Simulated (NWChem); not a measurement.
Species: C2H2ClF; SMILES C=C(Cl)F

Results from NWChem. Pople sets run with spherical d functions. The geometry was optimised at PBE0/def2-SVP. Vertical excitations in the gas phase; the lowest state need not have the same character in each row.

For level LRC-wPBEh/6-31+G*, full TDDFT:

* **lowest excitation, singlet (eV)**: 6.76
* **lowest state with f > 0.02, singlet (eV)**: 7.03
* **orbital gap (eV)**: 10.94

Task: What are these values for level B3LYP/6-31+G*, full TDDFT?

Result: The lowest excitation, singlet (eV) is 6.35. The lowest state with f > 0.02, singlet (eV) comes out as 6.80 and the orbital gap (eV) comes out as 6.95.
